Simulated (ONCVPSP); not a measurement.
# Pseudopotential generation for nickel: ONCV, PBE

Do these settings give a usable potential? It is generated, then checked for transferability, scattering, ghosts and hardness.

Program: ONCVPSP 4.0.1.1 (patched build). Reference atom: PBE, scalar-relativistic, spherical and spin-unpolarised. All values are calculated.

## 1. Settings

Typed settings, in words:

```
element                 : nickel (Ni, Z = 28)
type                    : optimised norm-conserving Vanderbilt (ONCV)
frozen core             : [Ne]
valence charge          : 18
reference configuration : 3s2 3p6 3d8 4s2
partial waves           : 3s+4s: rc 1.50 bohr, ncon 4, nbas 8, qcut 6.6 1/bohr, 2 projectors; 3p: rc 0.85 bohr, ncon 3, nbas 7, qcut 9.3 1/bohr, 1 projector; 3d: rc 1.80 bohr, ncon 4, nbas 8, qcut 9.4 1/bohr, 2 projectors, debl 3.3 Ha; f scattering state at 0.08 Ha: rc 1.35 bohr, ncon 3, nbas 7, qcut 8.7 1/bohr, 2 projectors, debl 1.6 Ha
local potential         : polynomial inside 0.80 bohr (lpopt 4, dvloc0 1 Ha)
core correction         : not asked for
```

The outer shells as boxes (Hund's rule for the drawing; the calculation is spin-unpolarised):

```
[Ne] core
3s [↑↓]
3p [↑↓][↑↓][↑↓]
3d [↑↓][↑↓][↑↓][↑ ][↑ ]
4s [↑↓]
```

## 2. Generation

Input file Ni.dat:

```
# ATOM AND REFERENCE CONFIGURATION
# atsym  z   nc   nv     iexc    psfile
  Ni 28.00    3    4        4      upf
#
#   n    l    f
    1    0    2.00
    2    0    2.00
    2    1    6.00
    3    0    2.00
    3    1    6.00
    3    2    8.00
    4    0    2.00
#
# PSEUDOPOTENTIAL AND OPTIMIZATION
# lmax
    3
#
#   l,   rc,      ep,       ncon, nbas, qcut
    0    1.50    0.00    4    8    6.60
    1    0.85    0.00    3    7    9.30
    2    1.80    0.00    4    8    9.40
    3    1.35    0.08    3    7    8.70
#
# LOCAL POTENTIAL
# lloc, lpopt,  rc(5),   dvloc0
    4    4    0.80    1.00
#
# VANDERBILT-KLEINMAN-BYLANDER PROJECTORs
# l, nproj, debl
    0    2    2.20
    1    1    2.50
    2    2    3.30
    3    2    1.60
#
# MODEL CORE CHARGE
# icmod, fcfact, rcfact
    0    0.00    0.00
#
# LOG DERIVATIVE ANALYSIS
# epsh1, epsh2, depsh
   -6.00    5.00    0.04
#
# OUTPUT GRID
# rlmax, drl
    6.00    0.01
#
# TEST CONFIGURATIONS
# ncnf
    4
# nvcnf
#   n    l    f
    4
    3    0    2.00
    3    1    6.00
    3    2    8.00
    4    0    1.00
#
    4
    3    0    2.00
    3    1    6.00
    3    2    8.00
    4    0    0.00
#
    4
    3    0    2.00
    3    1    6.00
    3    2    7.00
    4    0    0.00
#
    4
    3    0    2.00
    3    1    6.00
    3    2    6.00
    4    0    0.00
#
```

Launch:

```console
$ oncvpsp.x < Ni.dat > Ni.out
```

What the program wrote to Ni.out (without the consistency checks and plot data):

```text
ONCVPSP  (Optimized Norm-Conservinng Vanderbilt PSeudopotential)
scalar-relativistic version 4.0.1.1, modified

#   n    l    f        energy (Ha)
    1    0    2.00    -3.0179302E+02
    2    0    2.00    -3.6081658E+01
    2    1    6.00    -3.1041524E+01
    3    0    2.00    -4.0813551E+00
    3    1    6.00    -2.6234603E+00
    3    2    8.00    -3.2611809E-01
    4    0    2.00    -2.0737762E-01

Reference configufation results
  iterations    31
  all-electron total energy (Ha)   -1.52053716D+03

Begin loop to  construct optimized pseudo wave functions
and semi-local pseudopoentials for all angular momenta

Calculating optimized projector #   1

 for l=   0

    Fraction of norm inside rc  0.985675
    Optimizing pswf for qcut=   6.60 a_B^-1,  ecut=  21.75 Ha
    Residual kinetic energy error=  5.01D-06 Ha

    Energy error per electron        Cutoff
         Ha          eV             Ha
         0.01000     0.27211       12.19
         0.00100     0.02721       15.72
         0.00010     0.00272       18.61
         0.00001     0.00027       21.00

Calculating optimized projector #   2

 for l=   0

    Fraction of norm inside rc  0.082155
    Optimizing pswf for qcut=   6.60 a_B^-1,  ecut=  21.75 Ha
    Residual kinetic energy error=  2.67D-05 Ha

    Energy error per electron        Cutoff
         Ha          eV             Ha
         0.01000     0.27211        8.47
         0.00100     0.02721       11.93
         0.00010     0.00272       14.90
         0.00001     0.00027       54.96

Calculating optimized projector #   1

 for l=   1

    Fraction of norm inside rc  0.646652
    Optimizing pswf for qcut=   9.28 a_B^-1,  ecut=  43.10 Ha
    Residual kinetic energy error=  2.16D-04 Ha

    Energy error per electron        Cutoff
         Ha          eV             Ha
         0.01000     0.27211       31.04
         0.00100     0.02721       38.41
         0.00010     0.00272       52.43
         0.00001     0.00027      215.76

   Wellstate for l =  2  n =  6
     eigenvalue =   2.9739
     asymptotic potential =   3.4739
     half-point radius =  4.0151

Calculating optimized projector #   1

 for l=   2

    Fraction of norm inside rc  0.902431
    Optimizing pswf for qcut=   9.40 a_B^-1,  ecut=  44.14 Ha
    Residual kinetic energy error=  9.55D-07 Ha

    Energy error per electron        Cutoff
         Ha          eV             Ha
         0.01000     0.27211       28.67
         0.00100     0.02721       33.54
         0.00010     0.00272       37.58
         0.00001     0.00027       40.81

Calculating optimized projector #   2

 for l=   2

    Fraction of norm inside rc  0.146649
    Optimizing pswf for qcut=   9.40 a_B^-1,  ecut=  44.14 Ha
    Residual kinetic energy error=  1.74D-05 Ha

    Energy error per electron        Cutoff
         Ha          eV             Ha
         0.01000     0.27211       30.65
         0.00100     0.02721       36.62
         0.00010     0.00272       40.92
         0.00001     0.00027       51.69

   Wellstate for l =  3  n =  4
     eigenvalue =   0.0800
     asymptotic potential =   0.5800
     half-point radius = 33.5437

   Wellstate for l =  3  n =  5
     eigenvalue =   1.6800
     asymptotic potential =   2.1800
     half-point radius =  4.5711

Calculating optimized projector #   1

 for l=   3

    Fraction of norm inside rc  0.000001
    Optimizing pswf for qcut=   8.71 a_B^-1,  ecut=  37.92 Ha
    Residual kinetic energy error=  4.71D-11 Ha

    Energy error per electron        Cutoff
         Ha          eV             Ha
         0.01000     0.27211        0.08
         0.00100     0.02721        0.24
         0.00010     0.00272        0.44
         0.00001     0.00027        1.08

Calculating optimized projector #   2

 for l=   3

    Fraction of norm inside rc  0.022916
    Optimizing pswf for qcut=   8.71 a_B^-1,  ecut=  37.92 Ha
    Residual kinetic energy error=  6.48D-06 Ha

    Energy error per electron        Cutoff
         Ha          eV             Ha
         0.01000     0.27211        9.12
         0.00100     0.02721       19.73
         0.00010     0.00272       29.31
         0.00001     0.00027       36.68

Construct Vanderbilt / Kleinmman-Bylander projectors

B matrix Hermiticity error, ll=   0
   1   2    4.1059E-04

  Orthonormal projector coefficients  7.5889E+00  1.6922E+00

B matrix Hermiticity error, ll=   2
   1   2    2.2834E-04

  Orthonormal projector coefficients -4.3732E+00 -2.5760E+00

B matrix Hermiticity error, ll=   3
   1   2    2.7816E-08

  Orthonormal projector coefficients -3.7553E+00 -1.8038E+00

Pseudoatom total energy -162.289053

Diagnostic tests using Vanderbilt-Kleinman-Bylander pseudopotentials
  1 or more projectors used as specified by nproj input data

   l    rcore       rmatch      e in        delta e   norm test  slope test

   0   1.5051626   1.5508626  -4.0813551   0.0000050   1.0002293   1.0001977
   0   1.5051626   1.5508626  -0.2073776   0.0000021   1.0000241   1.0000175

   1   0.8526587   0.8785473  -2.6234603  -0.0000185   0.9999895   1.0000736

   2   1.8010378   1.8557213  -0.3261181  -0.0000013   1.0001036   1.0001111
   2   1.8010378   1.8557213   2.9738819   0.0000301   1.0001013   1.0001013

   3   1.3515116   1.3925464   0.0800000  -0.0000606   1.0000445   1.0000445
   3   1.3515116   1.3925464   1.6800000   0.0000020   1.0000797   1.0000797

 Testing for bound ghosts
   n   l    E NL Schr. Eq   E Basis Diag.   E Cutoff

   1   0       -4.081350       -4.081348    117.07
   2   0       -0.207375       -0.144958    117.07

   2   1       -2.623479       -2.620393    212.06

   3   2       -0.326119       -0.325795    106.43

 Testing for highly-localized positive-energy ghosts
       l    <radius>/rc     E Basis Diag.   E Cutoff

Test configuration 0

   n   l     f        eae           eps        diff
   1   0  2.0000 -301.79302479
   2   0  2.0000  -36.08165790
   2   1  6.0000  -31.04152425
   3   0  2.0000   -4.08135507   -4.08135009    4.98D-06
   3   1  6.0000   -2.62346029   -2.62347880   -1.85D-05
   3   2  8.0000   -0.32611809   -0.32611939   -1.30D-06
   4   0  2.0000   -0.20737762   -0.20737548    2.14D-06

    Total energies and differences
      AE_ref= -1.52053716D+03  AE_tst= -1.52053716D+03  dif=  0.00D+00
      PS_ref= -1.62289053D+02  PS_tst= -1.62289053D+02  dif= -1.02D-12
      PSP excitation error=  1.02D-12

Test configuration 1

   n   l     f        eae           eps        diff
   1   0  2.0000 -302.12970706
   2   0  2.0000  -36.41105929
   2   1  6.0000  -31.37153017
   3   0  2.0000   -4.41610021   -4.41767464   -1.57D-03
   3   1  6.0000   -2.95872329   -2.95974136   -1.02D-03
   3   2  8.0000   -0.65871516   -0.66014202   -1.43D-03
   4   0  1.0000   -0.48450941   -0.48435711    1.52D-04

    Total energies and differences
      AE_ref= -1.52053716D+03  AE_tst= -1.52019455D+03  dif=  3.43D-01
      PS_ref= -1.62289053D+02  PS_tst= -1.61946485D+02  dif=  3.43D-01
      PSP excitation error=  4.24D-05

Test configuration 2

   n   l     f        eae           eps        diff
   1   0  2.0000 -302.52322818
   2   0  2.0000  -36.79354193
   2   1  6.0000  -31.75492161
   3   0  2.0000   -4.80484065   -4.80957893   -4.74D-03
   3   1  6.0000   -3.34774717   -3.35100778   -3.26D-03
   3   2  8.0000   -1.04241554   -1.04630424   -3.89D-03

    Total energies and differences
      AE_ref= -1.52053716D+03  AE_tst= -1.51955692D+03  dif=  9.80D-01
      PS_ref= -1.62289053D+02  PS_tst= -1.61308934D+02  dif=  9.80D-01
      PSP excitation error=  1.22D-04

Test configuration 3

   n   l     f        eae           eps        diff
   1   0  2.0000 -303.27509033
   2   0  2.0000  -37.56643301
   2   1  6.0000  -32.52586860
   3   0  2.0000   -5.53382286   -5.53147787    2.34D-03
   3   1  6.0000   -4.06840434   -4.06523316    3.17D-03
   3   2  7.0000   -1.72953876   -1.71827012    1.13D-02

    Total energies and differences
      AE_ref= -1.52053716D+03  AE_tst= -1.51818005D+03  dif=  2.36D+00
      PS_ref= -1.62289053D+02  PS_tst= -1.59934037D+02  dif=  2.36D+00
      PSP excitation error=  2.10D-03

Test configuration 4

   n   l     f        eae           eps        diff
   1   0  2.0000 -304.15207344
   2   0  2.0000  -38.47095693
   2   1  6.0000  -33.42827183
   3   0  2.0000   -6.36070931   -6.33677777    2.39D-02
   3   1  6.0000   -4.88499776   -4.86012313    2.49D-02
   3   2  6.0000   -2.51637760   -2.46694401    4.94D-02

    Total energies and differences
      AE_ref= -1.52053716D+03  AE_tst= -1.51606490D+03  dif=  4.47D+00
      PS_ref= -1.62289053D+02  PS_tst= -1.57846943D+02  dif=  4.44D+00
      PSP excitation error=  3.02D-02
```

It took 4.3 s on 1 thread of Neoverse-V1, shared host.

All-electron and pseudo partial waves u(r) = r·R(r), from the program's wave files:

| r (bohr) | 3s AE | 3s PS | 3d AE | 3d PS |
| --- | --- | --- | --- | --- |
| 0.090 | -0.2417 | 0.2836 | 0.0744 | 0.0060 |
| 0.180 | -0.6821 | 0.5483 | 0.3023 | 0.0455 |
| 0.270 | -0.2230 | 0.7772 | 0.5570 | 0.1405 |
| 0.360 | 0.4349 | 0.9573 | 0.7603 | 0.2948 |
| 0.450 | 0.9378 | 1.0808 | 0.8935 | 0.4927 |
| 0.540 | 1.2126 | 1.1455 | 0.9624 | 0.7038 |
| 0.630 | 1.2987 | 1.1548 | 0.9819 | 0.8933 |
| 0.720 | 1.2590 | 1.1161 | 0.9674 | 1.0313 |
| 0.810 | 1.1495 | 1.0400 | 0.9318 | 1.1013 |
| 0.900 | 1.0090 | 0.9383 | 0.8842 | 1.1023 |
| 0.990 | 0.8621 | 0.8228 | 0.8308 | 1.0470 |
| 1.080 | 0.7223 | 0.7038 | 0.7755 | 0.9560 |
| 1.170 | 0.5967 | 0.5895 | 0.7206 | 0.8509 |
| 1.260 | 0.4875 | 0.4854 | 0.6677 | 0.7490 |
| 1.350 | 0.3950 | 0.3946 | 0.6174 | 0.6607 |
| 1.440 | 0.3179 | 0.3178 | 0.5703 | 0.5891 |
| 1.530 | 0.2545 | 0.2545 | 0.5264 | 0.5325 |
| 1.620 | 0.2030 | 0.2029 | 0.4858 | 0.4870 |
| 1.710 | 0.1612 | 0.1612 | 0.4482 | 0.4482 |
| 1.800 | 0.1277 | 0.1277 | 0.4136 | 0.4135 |
| 1.890 | 0.1009 | 0.1009 | 0.3817 | 0.3817 |
| 1.980 | 0.0796 | 0.0796 | 0.3524 | 0.3524 |
| 2.070 | 0.0626 | 0.0626 | 0.3255 | 0.3254 |
| 2.160 | 0.0492 | 0.0492 | 0.3007 | 0.3006 |
| 2.250 | 0.0387 | 0.0386 | 0.2779 | 0.2778 |
| 2.340 | 0.0303 | 0.0303 | 0.2568 | 0.2568 |

## 3. Transferability, from the output's test configurations

Energies count from the reference configuration 3s2 3p6 3d8 4s2; the error is all-electron less pseudo.

```csv
valence configuration,charge,ΔE all-electron (eV),error AE − PS (meV)
3s2 3p6 3d8 4s1,+1,9.323,+1.2
3s2 3p6 3d8 4s0,+2,26.674,+3.3
3s2 3p6 3d7 4s0,+3,64.140,+57
3s2 3p6 3d6 4s0,+4,121.698,+822
```

## 4. Scattering by logarithmic derivatives

Taken from the files of the generation run. The phase is arctan(r·R′/R) of the radial function R, unwrapped, with energies in Ha. A pole is an energy at which the radial function vanishes at the test radius. The pseudo phase is shifted by a multiple of π to meet the all-electron one at the reference energy. Levels narrower than the energy grid can be missing from the poles. The last column is the largest difference on the grid between −0.5 and +0.5 Ha.

```tsv
channel	radius (bohr)	reference (Ha)	poles AE	poles PS	window around the reference with phases within 0.05 rad (Ha)	largest difference near zero (rad)
s	1.52	-0.21	-3.91	-3.91	the whole range	0.000
p	0.86	-2.62	2.47	2.46	the whole range	0.000
d	1.82	-0.33	-0.10, 4.70	-0.10, 4.72	the whole range	0.001
f	1.37	0.08	none	none	the whole range	0.000
```

Phases (rad) along the scan:

| E (Ha) | d AE | d PS | s AE | s PS |
| --- | --- | --- | --- | --- |
| -5.96 | 1.385 | 1.385 | 1.267 | 1.267 |
| -5.40 | 1.374 | 1.374 | 1.214 | 1.214 |
| -4.84 | 1.361 | 1.361 | 1.080 | 1.080 |
| -4.28 | 1.345 | 1.345 | -0.524 | -0.524 |
| -3.72 | 1.326 | 1.326 | -1.672 | -1.672 |
| -3.16 | 1.300 | 1.300 | -1.805 | -1.806 |
| -2.60 | 1.264 | 1.264 | -1.886 | -1.886 |
| -2.04 | 1.210 | 1.210 | -1.968 | -1.968 |
| -1.48 | 1.110 | 1.111 | -2.075 | -2.076 |
| -0.92 | 0.816 | 0.816 | -2.243 | -2.243 |
| -0.36 | -1.113 | -1.113 | -2.540 | -2.540 |
| 0.20 | -1.794 | -1.793 | -3.072 | -3.072 |
| 0.76 | -2.127 | -2.125 | -3.697 | -3.698 |
| 1.32 | -2.808 | -2.804 | -4.099 | -4.101 |
| 1.88 | -3.856 | -3.854 | -4.315 | -4.318 |
| 2.44 | -4.309 | -4.309 | -4.441 | -4.444 |
| 3.00 | -4.492 | -4.492 | -4.523 | -4.527 |
| 3.56 | -4.591 | -4.591 | -4.581 | -4.586 |
| 4.12 | -4.658 | -4.657 | -4.626 | -4.631 |
| 4.68 | -4.711 | -4.709 | -4.662 | -4.670 |

## 5. Convergence and ghost test

From the same output: the cutoffs (Ha) at which the residual kinetic energy of the hardest occupied pseudo-wave falls to 1 and 0.1 mHa per electron are 38 Ha and 52 Ha.

The program's own ghost test: no bound ghost flagged; no localised positive-energy state flagged.

Cutoff (Ha) at which the first wave of each channel reaches a given error (Ha per electron):

| error | s | p | d | f |
| --- | --- | --- | --- | --- |
| 1.0e-02 | 12.2 | 31.0 | 28.7 | 0.1 |
| 3.2e-03 | 14.0 | 34.9 | 31.3 | 0.2 |
| 1.0e-03 | 15.7 | 38.4 | 33.5 | 0.2 |
| 3.2e-04 | 17.2 | 42.0 | 35.8 | 0.3 |
| 1.0e-04 | 18.6 | 52.4 | 37.6 | 0.4 |
| 3.2e-05 | 19.8 | 98.2 | 39.2 | 0.7 |
| 1.0e-05 | 21.0 | 215.8 | 40.8 | 1.1 |

## 6. Outcome

| quantity | value |
| --- | --- |
| cutoffs for 1 and 0.1 mHa per electron, occupied waves | 38 Ha and 52 Ha |
| bound ghosts | none found |
| GHOST(+) flags | none at low energy |
| largest test error (AE − PS) | +822 meV, for 3s2 3p6 3d6 4s0 |
| largest phase difference near zero energy, channels read | 0.001 rad |

**Reading.** The worst unpolarised test, 3s2 3p6 3d6 4s0, is off by 822 meV on 121.7 eV; by total energies transferability rates as poor. That test lies far up in energy; among those under 40 eV, nearer to bonding, the largest error is 3.3 meV. The potential is hard: the looser tolerance needs 38 Ha. No bound ghost shows below the valence levels. Near zero energy the phases of the channels with partial waves agree within 0.001 rad.
